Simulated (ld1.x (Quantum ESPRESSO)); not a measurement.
# Pseudopotential generation for I: RRKJ, PBE

Do these settings give a usable potential? It is generated, then checked for transferability, scattering, ghosts and hardness.

The numbers are computed with ld1.x (Quantum ESPRESSO) 7.5 (PBE, scalar-relativistic, spin-unpolarised reference atom).

## (1) Starting point

The settings as typed:

```json
{
  "element": "iodine (I, Z = 53)",
  "type": "norm-conserving RRKJ (Kleinman–Bylander form)",
  "frozen core": "[Ar] 3d10",
  "valence charge": "25",
  "reference configuration": "4s2 4p6 4d10 5s2 5p3 (charge +2)",
  "partial waves": "4p (bound): rc 0.90 bohr; 4d (bound): rc 1.25 bohr; 4f channel at 0.25 Ry: rc 1.00 bohr; 4s (bound): rc 1.00 bohr",
  "occupied shells without a wave": "5p, 5s",
  "local potential": "the s channel",
  "core correction": "a·sin(br)/r model core inside 0.80 bohr"
}
```

An earlier all-electron run gives the scale for the radii.

All-electron outer shells of the reference configuration (PBE, scalar-relativistic, ld1.x):

```
shell  level (eV)  outermost node (bohr)  outermost maximum (bohr)
   3d     -626.52                      –                      0.23
   4s     -201.00                   0.37                      0.68
   4p     -147.95                   0.37                      0.72
   4d      -70.59                   0.35                      0.78
   5s      -36.00                   0.88                      1.68
   5p      -24.48                   0.96                      1.92
   4f       -5.18                      –                      3.83
```

## (2) The generation run

I.in

```
 &input
   title='I', zed=53., rel=1, dft='PBE', iswitch=3,
   config='[Kr] 4d10 4f-2 5s2 5p3',
   nld=4, rlderiv=1.35, eminld=-17.0, emaxld=5.0, deld=0.04
 /
 &inputp
   pseudotype=2, tm=.false., rho0=0.01, lloc=0,
   nlcc=.true., rcore=0.80,
   file_pseudopw='I.UPF', file_wfcaegen='ae.wfc', file_wfcncgen='nc.wfc', file_beta='beta', file_chi='chi'
 /
4
4P  2  1   6.00   0.00  0.90  0.90  0.0
4D  3  2  10.00   0.00  1.25  1.25  0.0
4F  4  3  -2.00   0.25  1.00  1.00  0.0
4S  1  0   2.00   0.00  1.00  1.00  0.0
 &test
   configts(1)='4s2 4p6 4d10 5s2 5p3'
 /
```

On the command line:

```
$ ld1.x < I.in > I.out
```

What the program wrote to I.out (without the banner and most projector matrices):

```text
     Program LD1 v.7.5
     --------------------------- All-electron run ----------------------------

     I
     scalar relativistic calculation

     atomic number is 53.00
     dft =PBE   lsd =0 sic =0 latt =0  beta=0.20 tr2=1.0E-14
     Exchange-correlation= PBE
                           (   1   4   3   4   0   0   0)
     mesh =1247 r(mesh) =  99.95380 a.u. xmin = -7.00 dx = 0.01250
     1 Ry =  13.60569312 eV, c = 137.03599908

     n l     nl                  e(Ry)          e(Ha)          e(eV)
     1 0     1S 1( 2.00)     -2425.8833     -1212.9417    -33005.8239
     2 0     2S 1( 2.00)      -376.0847      -188.0423     -5116.8928
     2 1     2P 1( 6.00)      -337.6962      -168.8481     -4594.5914
     3 0     3S 1( 2.00)       -77.1099       -38.5550     -1049.1343
     3 1     3P 1( 6.00)       -64.6713       -32.3356      -879.8978
     4 0     4S 1( 2.00)       -14.7730        -7.3865      -200.9965
     4 1     4P 1( 6.00)       -10.8744        -5.4372      -147.9537
     3 2     3D 1(10.00)       -46.0481       -23.0241      -626.5169
     4 2     4D 1(10.00)        -5.1880        -2.5940       -70.5861
     5 0     5S 1( 2.00)        -2.6462        -1.3231       -36.0033
     5 1     5P 1( 3.00)        -1.7993        -0.8996       -24.4807

     final scf error:  2.7E-15 reached in  20 iterations

     Etot =  -14230.523651 Ry,   -7115.261826 Ha, -193616.137782 eV

     Ekin =   14937.717311 Ry,    7468.858656 Ha,  203237.997696 eV
     Encl =  -34357.963221 Ry,  -17178.981610 Ha, -467463.903909 eV
     Eh   =    5550.491892 Ry,    2775.245946 Ha,   75518.289359 eV
     Exc  =    -360.769634 Ry,    -180.384817 Ha,   -4908.520928 eV

     normalization and overlap integrals

     s(1S/1S) =  1.000000  <r> =   0.0272  <r2> =    0.0010  r(max) =   0.0175
     s(2S/2S) =  1.000000  <r> =   0.1172  <r2> =    0.0162  r(max) =   0.0995
     s(2P/2P) =  1.000000  <r> =   0.1025  <r2> =    0.0128  r(max) =   0.0794
     s(3S/3S) =  1.000000  <r> =   0.3141  <r2> =    0.1127  r(max) =   0.2843
     s(3P/3P) =  1.000000  <r> =   0.3121  <r2> =    0.1130  r(max) =   0.2807
     s(4S/4S) =  1.000000  <r> =   0.7398  <r2> =    0.6182  r(max) =   0.6820
     s(4P/4P) =  1.000000  <r> =   0.7916  <r2> =    0.7138  r(max) =   0.7169
     s(3D/3D) =  1.000000  <r> =   0.2886  <r2> =    0.0986  r(max) =   0.2327
     s(4D/4D) =  1.000000  <r> =   0.9183  <r2> =    0.9863  r(max) =   0.7825
     s(5S/5S) =  1.000000  <r> =   1.8752  <r2> =    3.9510  r(max) =   1.6773
     s(5P/5P) =  1.000000  <r> =   2.2080  <r2> =    5.5081  r(max) =   1.9246

     ------------------------ End of All-electron run ------------------------

     --------------------- Generating NC pseudopotential ---------------------

      Generating local pot.: lloc=0, matching radius rcloc =   1.0000

      Computing core charge for nlcc:

       r > 0.80 : true rho core
       r < 0.80 : rho core = a sin(br)/r    a=   2.82  b=   3.60

      Integrated core pseudo-charge :   5.42

      Wfc   4P  rcut= 0.909  Estimated cut-off energy=      216.41 Ry
      This function has    0 nodes for 0 < r <    0.909

      Wfc   4D  rcut= 1.258  Estimated cut-off energy=      149.79 Ry
      This function has    0 nodes for 0 < r <    1.258

      Wfc   4F  rcut= 1.005  Estimated cut-off energy=      287.58 Ry
      This function has    0 nodes for 0 < r <    1.005

     ------------------- End of pseudopotential generation -------------------

     [... the all-electron block is printed once more ...]


     Computing logarithmic derivative in   1.34781
     Computing logarithmic derivative in   1.34781
     Computing the partial wave expansion
       no projector for channel:   0
     R is outside the sphere for l=    1 j= 0.00
     R is outside the sphere for l=    2 j= 0.00
     R is outside the sphere for l=    3 j= 0.00

     ---------------------- Testing the pseudopotential ----------------------

     I
     scalar relativistic calculation

     atomic number is 53.00   valence charge is 25.00
     dft =PBE   lsd =0 sic =0 latt =0  beta=0.20 tr2=1.0E-14
     mesh =1247 r(mesh) =  99.95380 xmin = -7.00 dx = 0.01250

     n l     nl             e AE (Ry)        e PS (Ry)    De AE-PS (Ry)
     1 0     4S   1( 2.00)      -14.77297      -14.77303        0.00006
     2 1     4P   1( 6.00)      -10.87440      -10.87446        0.00006
     3 2     4D   1(10.00)       -5.18798       -5.18799        0.00001
     2 0     5S   1( 2.00)       -2.64620       -2.79647        0.15028  !
     3 1     5P   1( 3.00)       -1.79929       -1.83608        0.03679  !

     eps = 5.3E-15  iter = 20

     Etot =  -14230.523651 Ry,   -7115.261826 Ha, -193616.137782 eV
     Etotps =  -598.934100 Ry,    -299.467050 Ha,   -8148.913560 eV

     Ekin =     214.658767 Ry,     107.329384 Ha,    2920.581314 eV
     Encl =   -1185.082768 Ry,    -592.541384 Ha,  -16123.872466 eV
     Ehrt =     449.045842 Ry,     224.522921 Ha,    6109.579920 eV
     Ecxc =     -49.721284 Ry,     -24.860642 Ha,    -676.492527 eV
     (Ecc =      -3.840543 Ry,      -1.920272 Ha,     -52.253252 eV)
     Epseu=     -27.834657 Ry,     -13.917328 Ha,    -378.709801 eV

     ---------------------- End of pseudopotential test ----------------------
```

Run time: 2 s. Hardware: 1 thread of Neoverse-N1, shared host. (Generation and the later configuration tests together.)

All-electron and pseudo partial waves u(r) = r·R(r), from the program's wave files:

```tsv
r (bohr)	4s AE	4s PS
0.062	0.4508	0.0991
0.125	0.1330	0.2035
0.188	-0.5906	0.3154
0.250	-0.7733	0.4363
0.312	-0.4803	0.5705
0.375	0.0294	0.7206
0.438	0.5397	0.8803
0.500	0.9376	1.0364
0.562	1.2012	1.1748
0.625	1.3397	1.2768
0.688	1.3728	1.3223
0.750	1.3321	1.3057
0.812	1.2446	1.2356
0.875	1.1286	1.1270
0.938	1.0013	1.0012
1.000	0.8753	0.8753
1.062	0.7553	0.7553
1.125	0.6430	0.6430
1.188	0.5427	0.5427
1.250	0.4559	0.4559
1.312	0.3807	0.3807
1.375	0.3153	0.3153
1.438	0.2600	0.2600
1.500	0.2142	0.2142
1.562	0.1760	0.1760
1.625	0.1438	0.1438
```

## (3) Testing the new file in other configurations

I.test.in

```
 &input
   title='I', zed=53., rel=1, dft='PBE', iswitch=2,
   config='[Kr] 4d10 4f-2 5s2 5p3'
 /
 &test
   file_pseudo='I.UPF', nconf=8,
   configts(1)='4s2 4p6 4d10 5s2 5p3',
   configts(2)='4s2 4p6 4d10 5s2 5p5',
   configts(3)='4s2 4p6 4d10 5s2 5p4',
   configts(4)='4s2 4p6 4d10 5s2 5p2',
   configts(5)='4s2 4p6 4d10 5s1 5p5',
   configts(6)='4s2 4p6 4d10 5s2 5p5.3',
   configts(7)='4s2 4p5 4d10 5s2 5p5',
   configts(8)='4s1 4p6 4d10 5s2 5p5'
 /
```

On the command line:

```
$ ld1.x < I.test.in > I.test.out
```

I.test.out, the pseudopotential blocks:

```text
     ---------------------- Testing the pseudopotential ----------------------

     I
     scalar relativistic calculation

     atomic number is 53.00   valence charge is 25.00
     dft =PBE   lsd =0 sic =0 latt =0  beta=0.20 tr2=1.0E-14
     mesh =1247 r(mesh) =  99.95380 xmin = -7.00 dx = 0.01250

     n l     nl             e AE (Ry)        e PS (Ry)    De AE-PS (Ry)
     1 0     4S   1( 2.00)      -14.77297      -14.77303        0.00006
     2 1     4P   1( 6.00)      -10.87440      -10.87446        0.00006
     3 2     4D   1(10.00)       -5.18798       -5.18799        0.00001
     2 0     5S   1( 2.00)       -2.64620       -2.79647        0.15028  !
     3 1     5P   1( 3.00)       -1.79929       -1.83608        0.03679  !

     eps = 4.5E-15  iter = 14

     Etot =  -14230.523651 Ry,   -7115.261826 Ha, -193616.137782 eV
     Etotps =  -598.934100 Ry,    -299.467050 Ha,   -8148.913569 eV

     Ekin =     214.658764 Ry,     107.329382 Ha,    2920.581271 eV
     Encl =   -1185.082765 Ry,    -592.541382 Ha,  -16123.872425 eV
     Ehrt =     449.045840 Ry,     224.522920 Ha,    6109.579901 eV
     Ecxc =     -49.721283 Ry,     -24.860642 Ha,    -676.492525 eV
     (Ecc =      -3.840543 Ry,      -1.920272 Ha,     -52.253252 eV)
     Epseu=     -27.834656 Ry,     -13.917328 Ha,    -378.709792 eV

     ---------------------- End of pseudopotential test ----------------------

     ---------------------- Testing the pseudopotential ----------------------

     I
     [...]
     n l     nl             e AE (Ry)        e PS (Ry)    De AE-PS (Ry)
     1 0     4S   1( 2.00)      -13.27346      -13.23549       -0.03797  !
     2 1     4P   1( 6.00)       -9.37618       -9.33900       -0.03718  !
     3 2     4D   1(10.00)       -3.69545       -3.65887       -0.03658  !
     2 0     5S   1( 2.00)       -1.27940       -1.37412        0.09472  !
     3 1     5P   1( 5.00)       -0.52079       -0.51009       -0.01070  !

     eps = 5.9E-15  iter = 14

     Etot =  -14232.800439 Ry,   -7116.400219 Ha, -193647.115053 eV
     Etotps =  -601.232985 Ry,    -300.616493 Ha,   -8180.191491 eV
     dEtot_ae =      -2.276787 Ry
     dEtot_ps =      -2.298885 Ry,   Delta E=       0.022097 Ry

     [...]
     ---------------------- End of pseudopotential test ----------------------

     ---------------------- Testing the pseudopotential ----------------------

     I
     [...]
     n l     nl             e AE (Ry)        e PS (Ry)    De AE-PS (Ry)
     1 0     4S   1( 2.00)      -13.97663      -13.95565       -0.02098  !
     2 1     4P   1( 6.00)      -10.07894      -10.05848       -0.02046  !
     3 2     4D   1(10.00)       -4.39627       -4.37615       -0.02012  !
     2 0     5S   1( 2.00)       -1.92933       -2.04799        0.11866  !
     3 1     5P   1( 4.00)       -1.12812       -1.13772        0.00960  !

     eps = 4.3E-15  iter = 14

     Etot =  -14231.982320 Ry,   -7115.991160 Ha, -193635.983973 eV
     Etotps =  -600.415821 Ry,    -300.207911 Ha,   -8169.073411 eV
     dEtot_ae =      -1.458668 Ry
     dEtot_ps =      -1.481721 Ry,   Delta E=       0.023053 Ry

     [...]
     ---------------------- End of pseudopotential test ----------------------

     ---------------------- Testing the pseudopotential ----------------------

     I
     [...]
     n l     nl             e AE (Ry)        e PS (Ry)    De AE-PS (Ry)
     1 0     4S   1( 2.00)      -15.64677      -15.67042        0.02365  !
     2 1     4P   1( 6.00)      -11.74675      -11.76961        0.02286  !
     3 2     4D   1(10.00)       -6.05451       -6.07687        0.02237  !
     2 0     5S   1( 2.00)       -3.41498       -3.60390        0.18892  !
     3 1     5P   1( 2.00)       -2.52054       -2.59108        0.07053  !

     eps = 6.7E-15  iter = 14

     Etot =  -14228.368071 Ry,   -7114.184035 Ha, -193586.809613 eV
     Etotps =  -596.724821 Ry,    -298.362411 Ha,   -8118.854799 eV
     dEtot_ae =       2.155581 Ry
     dEtot_ps =       2.209279 Ry,   Delta E=      -0.053698 Ry

     [...]
     ---------------------- End of pseudopotential test ----------------------

     ---------------------- Testing the pseudopotential ----------------------

     I
     [...]
     n l     nl             e AE (Ry)        e PS (Ry)    De AE-PS (Ry)
     1 0     4S   1( 2.00)      -14.07947      -14.08286        0.00339
     2 1     4P   1( 6.00)      -10.18083      -10.18271        0.00188
     3 2     4D   1(10.00)       -4.49403       -4.49299       -0.00104
     2 0     5S   1( 1.00)       -1.98438       -2.11408        0.12971  !
     3 1     5P   1( 5.00)       -1.17158       -1.18528        0.01371  !

     eps = 8.3E-15  iter = 15

     Etot =  -14231.175313 Ry,   -7115.587657 Ha, -193625.004094 eV
     Etotps =  -599.496237 Ry,    -299.748119 Ha,   -8156.561835 eV
     dEtot_ae =      -0.651662 Ry
     dEtot_ps =      -0.562137 Ry,   Delta E=      -0.089525 Ry

     [...]
     ---------------------- End of pseudopotential test ----------------------

     ---------------------- Testing the pseudopotential ----------------------

     I
     [...]
     n l     nl             e AE (Ry)        e PS (Ry)    De AE-PS (Ry)
     1 0     4S   1( 2.00)      -13.08460      -13.04284       -0.04176  !
     2 1     4P   1( 6.00)       -9.18736       -9.14642       -0.04094  !
     3 2     4D   1(10.00)       -3.50690       -3.46662       -0.04028  !
     2 0     5S   1( 2.00)       -1.10122       -1.19068        0.08946  !
     3 1     5P   1( 5.30)       -0.35438       -0.33926       -0.01513  !

     eps = 4.0E-15  iter = 15

     Etot =  -14232.931472 Ry,   -7116.465736 Ha, -193648.897846 eV
     Etotps =  -601.360154 Ry,    -300.680077 Ha,   -8181.921707 eV
     dEtot_ae =      -2.407820 Ry
     dEtot_ps =      -2.426053 Ry,   Delta E=       0.018233 Ry

     [...]
     ---------------------- End of pseudopotential test ----------------------

     ---------------------- Testing the pseudopotential ----------------------

     I
     [...]
     n l     nl             e AE (Ry)        e PS (Ry)    De AE-PS (Ry)
     1 0     4S   1( 2.00)      -14.64197      -14.58727       -0.05470  !
     2 1     4P   1( 5.00)      -10.71152      -10.65635       -0.05517  !
     3 2     4D   1(10.00)       -4.95516       -4.90209       -0.05307  !
     2 0     5S   1( 2.00)       -2.09515       -2.22836        0.13321  !
     3 1     5P   1( 5.00)       -1.23657       -1.24154        0.00497

     eps = 3.2E-15  iter = 14

     Etot =  -14222.775261 Ry,   -7111.387630 Ha, -193510.715557 eV
     Etotps =  -591.247024 Ry,    -295.623512 Ha,   -8044.325566 eV
     dEtot_ae =       7.748391 Ry
     dEtot_ps =       7.687076 Ry,   Delta E=       0.061314 Ry

     [...]
     ---------------------- End of pseudopotential test ----------------------

     ---------------------- Testing the pseudopotential ----------------------

     I
     [...]
     n l     nl             e AE (Ry)        e PS (Ry)    De AE-PS (Ry)
     1 0     4S   1( 1.00)      -14.67925      -14.62969       -0.04956  !
     2 1     4P   1( 6.00)      -10.74489      -10.69134       -0.05355  !
     3 2     4D   1(10.00)       -4.98185       -4.92708       -0.05476  !
     2 0     5S   1( 2.00)       -2.09688       -2.23278        0.13590  !
     3 1     5P   1( 5.00)       -1.23731       -1.24270        0.00540  !

     eps = 1.0E-15  iter = 14

     Etot =  -14218.842605 Ry,   -7109.421302 Ha, -193457.209046 eV
     Etotps =  -587.312351 Ry,    -293.656176 Ha,   -7990.791621 eV
     dEtot_ae =      11.681047 Ry
     dEtot_ps =      11.621749 Ry,   Delta E=       0.059298 Ry

     [...]
     ---------------------- End of pseudopotential test ----------------------
```

Excitation and ionisation energies from 4s2 4p6 4d10 5s2 5p3, with the error of the potential.

```tsv
valence configuration	charge	ΔE all-electron (eV)	error AE − PS (meV)
4s2 4p6 4d10 5s2 5p5	0	-30.977	+301
4s2 4p6 4d10 5s2 5p4	+1	-19.846	+314
4s2 4p6 4d10 5s2 5p2	+3	29.328	-731
4s2 4p6 4d10 5s1 5p5	+1	-8.866	-1218
4s2 4p6 4d10 5s2 5p5.3	-0.3	-32.760	+248
4s2 4p5 4d10 5s2 5p5	+1	105.422	+834
4s1 4p6 4d10 5s2 5p5	+1	158.929	+807
```

## (4) Logarithmic derivatives

Taken from the files of the generation run. The phase is arctan(r·u′/u) with u = r·R, unwrapped, with energies in Ry. A pole is an energy at which the radial function vanishes at the test radius. The pseudo phase is shifted by a multiple of π to meet the all-electron one at the reference energy. Levels narrower than the energy grid can be missing from the poles. The last column is the largest difference on the grid between −1 and +1 Ry.

| channel | radius (bohr) | reference (Ry) | poles AE | poles PS | window around the reference with phases within 0.05 rad (Ry) | largest difference near zero (rad) |
| --- | --- | --- | --- | --- | --- | --- |
| s | 1.35 | -14.77 | -14.00 | -14.00 | below -4.3 | 0.674 |
| p | 1.35 | -10.87 | -9.70 | -9.70 | below -0.4 | 0.100 |
| d | 1.35 | -5.19 | -3.12 | -3.13 | the whole range | 0.005 |
| f | 1.35 | 0.25 | 4.01 | 4.01 | the whole range | 0.000 |

Phases (rad) along the scan:

```tsv
E (Ry)	s AE	s PS	d AE	d PS
-17.00	1.185	1.182	1.359	1.359
-16.04	0.911	0.906	1.349	1.349
-15.08	-1.025	-1.026	1.338	1.338
-14.12	-1.550	-1.550	1.325	1.324
-13.16	-1.658	-1.660	1.309	1.308
-12.20	-1.710	-1.712	1.288	1.288
-11.24	-1.744	-1.748	1.262	1.261
-10.28	-1.772	-1.777	1.225	1.224
-9.32	-1.799	-1.805	1.169	1.168
-8.36	-1.826	-1.835	1.073	1.071
-7.40	-1.855	-1.868	0.864	0.861
-6.44	-1.889	-1.908	0.216	0.213
-5.48	-1.931	-1.959	-0.934	-0.934
-4.52	-1.984	-2.028	-1.366	-1.366
-3.56	-2.055	-2.129	-1.526	-1.527
-2.60	-2.156	-2.290	-1.612	-1.613
-1.64	-2.310	-2.569	-1.670	-1.672
-0.68	-2.558	-3.047	-1.716	-1.720
0.28	-2.954	-3.627	-1.759	-1.763
1.24	-3.451	-4.037	-1.802	-1.808
2.20	-3.865	-4.270	-1.849	-1.858
3.16	-4.127	-4.408	-1.906	-1.920
4.12	-4.289	-4.497	-1.981	-2.003
```

## (5) Plane-wave convergence, by spherical Bessel functions

A separate test, outside the generator: the pseudo-atom's Hamiltonian at the reference potential is diagonalised in spherical Bessel functions j_l(qr) that vanish at 20 bohr, with q² up to the cutoff.

All-electron valence levels (Ry): 4p -10.8744, 5p -1.7993, 4d -5.1880, 4s -14.7730, 5s -2.6462. The lowest levels of each channel (Ry) by cutoff; the last column sums, over occupied levels, occupation times the distance from the level at 400 Ry. A positive value at high cutoff is not a bound level.

```tsv
cutoff (Ry)	p #1	p #2	d #1	f #1	s #1	s #2	Σ f·Δε (mRy)
8	-5.4302	-1.0254	-1.4430	-0.3353	-12.6417	-2.0585	78287.2
18	-8.9748	-1.4678	-2.6462	-0.3442	-13.8480	-2.6309	40103.4
35	-10.2701	-1.7181	-4.1780	-0.3512	-14.1053	-2.6836	15641.9
55	-10.3133	-1.7316	-5.0025	-0.3567	-14.6222	-2.7483	5933.7
90	-10.6393	-1.7716	-5.1857	-0.3663	-14.7263	-2.7910	1731.9
140	-10.8541	-1.8258	-5.1880	-0.3783	-14.7620	-2.7933	182.1
230	-10.8738	-1.8356	-5.1880	-0.3805	-14.7717	-2.7963	8.9
300	-10.8744	-1.8360	-5.1880	-0.3805	-14.7729	-2.7964	1.0
400	-10.8745	-1.8361	-5.1880	-0.3805	-14.7730	-2.7965	0.0
```

The sum stays within 10 mRy from 230 Ry and within 1 mRy from 300 Ry. The sum leaves out empty levels, which can need more. Ghost test: no level below the all-electron spectrum of its channel (p, d, f, s tested).

## (6) Results

| quantity | value |
| --- | --- |
| cutoffs for 10 and 1 mRy, occupied levels | 230 Ry and 300 Ry |
| bound ghosts | none found |
| largest miss of a reference level | 2045 meV (5s) |
| largest test error (AE − PS) | -1218 meV, for 4s2 4p6 4d10 5s1 5p5 |
| largest phase difference near zero energy, channels read | 0.674 rad |

In words: Already in the reference configuration the 5s level is off by 2045 meV; it has no partial wave or projector of its own. By total energies transferability is poor: the largest error is 1218 meV on 8.9 eV, for 4s2 4p6 4d10 5s1 5p5. By its cutoff, 230 Ry for the looser tolerance, it is very hard. The slowest occupied level is 4s: taken alone it needs 260 Ry to come within 1 mRy, against 200 Ry for 4p. The Bessel-basis test finds no level below the valence levels. Near zero energy the largest phase difference among the channels read is 0.67 rad, in the s channel.
